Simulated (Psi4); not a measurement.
# AlSi2H5O (SMILES [SiH3][Al]1[O][SiH2]1): wB97X/6-31G(d) (spherical functions)

Aim: the vertical singlet–triplet gap of AlSi2H5O at wB97X/6-31G* (spherical functions), from 2 runs. 

The results are computed with Psi4 1.11.

## (1) The molecule

AlSi2H5O has 9 atoms, charge 0, and is taken as a singlet. As SMILES, `[SiH3][Al]1[O][SiH2]1`. The coordinates come from a PBE0-D4/def2-TZVP relaxation.

Bond lengths: Si1–Al2 2.450 Å, Al2–O3 1.745 Å, Al2–Si4 2.280 Å, O3–Si4 1.688 Å, Si1–H5 1.488 Å, Si1–H6 1.489 Å, Si1–H7 1.487 Å, Si4–H8 1.490 Å, Si4–H9 1.490 Å. Some angles: Si1–Al2–O3 129.7°, Si1–Al2–Si4 177.0°, O3–Al2–Si4 47.3°, Al2–O3–Si4 83.2°, Al2–Si4–O3 49.5°, Al2–Si1–H5 109.6°, Al2–Si1–H6 109.4°, Al2–Si1–H7 111.5°, Al2–Si4–H8 126.2°, Al2–Si4–H9 126.3°.

## (2) A single-point energy at wB97X/6-31G(d) (spherical functions)

Input file run.py:

```python
import psi4

psi4.set_memory(2200000000)
psi4.set_num_threads(1)
psi4.core.set_output_file('output.dat', False)

m = psi4.geometry("""
0 1
Si    -0.652900     1.717100    -1.334700
Al    -0.124900    -0.148900     0.162800
O      1.392700    -0.965300     0.434300
Si     0.478600    -1.877700     1.520900
H     -1.763800     1.326700    -2.244900
H     -1.100100     2.886400    -0.529300
H      0.526500     2.112800    -2.150200
H      0.403300    -3.327600     1.187000
H      0.929000    -1.770000     2.936900
units angstrom
symmetry c1
no_reorient
no_com
""")

psi4.set_options({
    'basis': '6-31G*',
    'puream': True,
    'e_convergence': 1e-09,
    'd_convergence': 1e-08,
    'scf_type': 'pk',
    'dft_radial_points': 99,
    'dft_spherical_points': 590,
})

result = psi4.energy('wb97x', molecule=m)
print(f'wb97x energy: {result:.10f} Eh')
for k, v in sorted(psi4.core.scalar_variables().items()):
    print(f'{k:45s} {v:18.10f}')
```

Run with:

```bash
$ python run.py
```

output.dat, cut to the lines that bear on the results:

```text
[...]
  Running in c1 symmetry.
[...]
  Nuclear repulsion =  235.013438799962728
[...]
  Multiplicity = 1
[...]
  Nalpha       = 27
  Nbeta        = 27
[...]
    Number of basis functions: 78
[...]
   @RKS iter   1:  -899.33340214069119   -7.11811e-01   9.17368e-03 ADIIS/DIIS
[...]
   @RKS iter  12:  -899.56633654912059   -2.38742e-12   3.93758e-09 DIIS
[...]
    Orbital Energies [Eh]
    ---------------------
    Doubly Occupied:
       1A    -66.130787     2A    -66.118494     3A    -56.066900
       4A    -19.183813     5A     -5.389680     6A     -5.385875
       7A     -4.258897     8A     -3.746949     9A     -3.744397
      10A     -3.743777    11A     -3.740754    12A     -3.740643
      13A     -3.740604    14A     -2.812064    15A     -2.806987
      16A     -2.804701    17A     -1.070891    18A     -0.675055
      19A     -0.626447    20A     -0.519003    21A     -0.478094
      22A     -0.478082    23A     -0.464836    24A     -0.464304
      25A     -0.405089    26A     -0.395662    27A     -0.300924
[...]
  @RKS Final Energy:  -899.56633654912059
   => Energetics <=
    Nuclear Repulsion Energy =            235.0134387999627279
    One-Electron Energy =               -1714.7472774701682283
    Two-Electron Energy =                 633.0523281894159027
    DFT Exchange-Correlation Energy =     -52.8848260683311580
    Empirical Dispersion Energy =           0.0000000000000000
    VV10 Nonlocal Energy =                  0.0000000000000000
    Total Energy =                       -899.5663365491205923
[...]
 Multipole Moments:
 ------------------------------------------------------------------------------------
     Multipole            Electronic (a.u.)      Nuclear  (a.u.)        Total (a.u.)
 ------------------------------------------------------------------------------------
 L = 1.  Multiply by 2.5417464519 to convert [e a0] to [Debye]
 Dipole X            :        -12.1584835           11.4755509           -0.6829326
 Dipole Y            :         20.5774267          -20.1788735            0.3985532
 Dipole Z            :        -14.1305784           13.9784931           -0.1520852
 Magnitude           :                                                    0.8052152
[...]
```

The script printed:

```text
wb97x energy: -899.5663365491 Eh
CURRENT ENERGY                                   -899.5663365491
CURRENT REFERENCE ENERGY                         -899.5663365491
DD SOLVATION ENERGY                                 0.0000000000
DFT FUNCTIONAL TOTAL ENERGY                      -899.5663365491
DFT TOTAL ENERGY                                 -899.5663365491
DFT VV10 ENERGY                                     0.0000000000
DFT XC ENERGY                                     -52.8848260683
GRID ELECTRONS ALPHA                               27.0000002779
GRID ELECTRONS BETA                                27.0000002779
GRID ELECTRONS TOTAL                               54.0000005557
NUCLEAR REPULSION ENERGY                          235.0134388000
ONE-ELECTRON ENERGY                             -1714.7472774702
PCM POLARIZATION ENERGY                             0.0000000000
PE ENERGY                                           0.0000000000
SCF ITERATION ENERGY                             -899.5663365491
SCF ITERATIONS                                     12.0000000000
SCF TOTAL ENERGY                                 -899.5663365491
TWO-ELECTRON ENERGY                               633.0523281894
XC GRID RADIAL POINTS                              99.0000000000
XC GRID SPHERICAL POINTS                          590.0000000000
XC GRID TOTAL POINTS                           499889.0000000000
```

Run time: 18 s. Hardware: 1 thread of AMD EPYC 7R43 (Zen 3), shared host; peak memory 1.2 GiB.

## (3) The triplet: energy and forces at U-wB97X/6-31G(d) (spherical functions)

Input file job.json:

```json
{
  "schema_name": "qcschema_input",
  "schema_version": 1,
  "molecule": {
    "schema_name": "qcschema_molecule",
    "schema_version": 2,
    "symbols": ["Si", "Al", "O", "Si", "H", "H", "H", "H", "H"],
    "geometry": [-1.23380219, 3.24484873, -2.52221746, -0.23602679, -0.28138022, 0.30764741, 2.63182157, -1.82415263, 0.82070806, 0.90442292, -3.54833874, 2.87408446, -3.33309894, 2.50709965, -4.24224618, -2.07888771, 5.45450549, -1.00023204, 0.9949408, 3.99261336, -4.06328911, 0.76212655, -6.28825265, 2.24310491, 1.75555557, -3.34481524, 5.54993666],
    "molecular_charge": 0,
    "molecular_multiplicity": 3,
    "fix_symmetry": "c1",
    "fix_com": true,
    "fix_orientation": true
  },
  "driver": "gradient",
  "model": {
    "method": "wb97x",
    "basis": "6-31G*"
  },
  "keywords": {
    "reference": "uks",
    "puream": true,
    "e_convergence": 1e-09,
    "d_convergence": 1e-08,
    "scf_type": "pk",
    "dft_radial_points": 99,
    "dft_spherical_points": 590,
    "maxiter": 100,
    "scf_properties": ["QUADRUPOLE", "LOWDIN_CHARGES", "MAYER_INDICES"]
  }
}
```

Run with:

```bash
$ psi4 --qcschema job.json -n 1 --memory 2200MB
```

stdout, cut to the lines that bear on the results:

```text
[...]
  Running in c1 symmetry.
[...]
  Nuclear repulsion =  235.013439050145450
[...]
  Multiplicity = 3
[...]
  Nalpha       = 28
  Nbeta        = 26
[...]
    Number of basis functions: 78
[...]
   @UKS iter   1:  -899.24963741031843   -6.28046e-01   8.59095e-03 DIIS/ADIIS
[...]
   @UKS iter  24:  -899.45791027741689   -3.18323e-12   2.60795e-09 DIIS
[...]
   @S^2 Observed:                2.007156331E+00
[...]
    Orbital Energies [Eh]
    ---------------------
    Alpha Occupied:
       1A    -66.184578     2A    -66.116332     3A    -56.044331
       4A    -19.227794     5A     -5.442850     6A     -5.380299
       7A     -4.240198     8A     -3.802235     9A     -3.797645
      10A     -3.795621    11A     -3.736004    12A     -3.735067
      13A     -3.734764    14A     -2.791813    15A     -2.788829
      16A     -2.788016    17A     -1.116579    18A     -0.677953
      19A     -0.660434    20A     -0.565330    21A     -0.518613
      22A     -0.517165    23A     -0.453031    24A     -0.449648
      25A     -0.437286    26A     -0.412750    27A     -0.356948
      28A     -0.193907
    Alpha Virtual:
[...]
  @UKS Final Energy:  -899.45791027741689
   => Energetics <=
    Nuclear Repulsion Energy =            235.0134390501454504
    One-Electron Energy =               -1713.9851341038015562
    Two-Electron Energy =                 632.3661282399501715
    DFT Exchange-Correlation Energy =     -52.8523434637109801
    Empirical Dispersion Energy =           0.0000000000000000
    VV10 Nonlocal Energy =                  0.0000000000000000
    Total Energy =                       -899.4579102774168859
[...]
  -Total Gradient:
     Atom            X                  Y                   Z
    ------   -----------------  -----------------  -----------------
       1        0.007972062239     0.008704534320    -0.009636532872
       2        0.024069878001    -0.053282243542     0.038227566827
       3       -0.001447802168     0.029678162309    -0.025669938160
       4       -0.041604251899     0.021642598216    -0.005743248972
       5        0.000312386777    -0.003086855842     0.001537053507
       6        0.000492462492    -0.001929559846     0.002857750447
       7       -0.001431057522     0.002849970549    -0.002187213645
       8        0.005871953371    -0.001813086721     0.000691837176
       9        0.006125073504    -0.002856111209    -0.000108180791
[...]
```

It took 62 s on 1 thread of AMD EPYC 7R43 (Zen 3), shared host; peak memory 1.2 GiB.

## (4) Results

Level: wB97X/6-31G* (spherical functions).

| quantity | value |
| --- | --- |
| singlet: total energy | -899.56634 Eh |
| singlet: dipole moment | 2.05 D |
| singlet: HOMO energy | -8.19 eV |
| singlet: LUMO energy | 0.33 eV |
| singlet: HOMO–LUMO gap | 8.52 eV |
| triplet: total energy | -899.45791 Eh |
| triplet: dipole moment | 2.74 D |
| triplet: HOMO energy (highest over α and β) | -5.28 eV |
| triplet: LUMO energy (lowest over α and β) | -2.71 eV |
| triplet: ⟨S²⟩ | 2.007 |
| triplet: largest force on an atom | 3.592 eV/Å |
| vertical energy of the triplet above the singlet | 2.950 eV |

What this shows: At this shape the triplet lies 2.95 eV (285 kJ/mol) above the singlet.
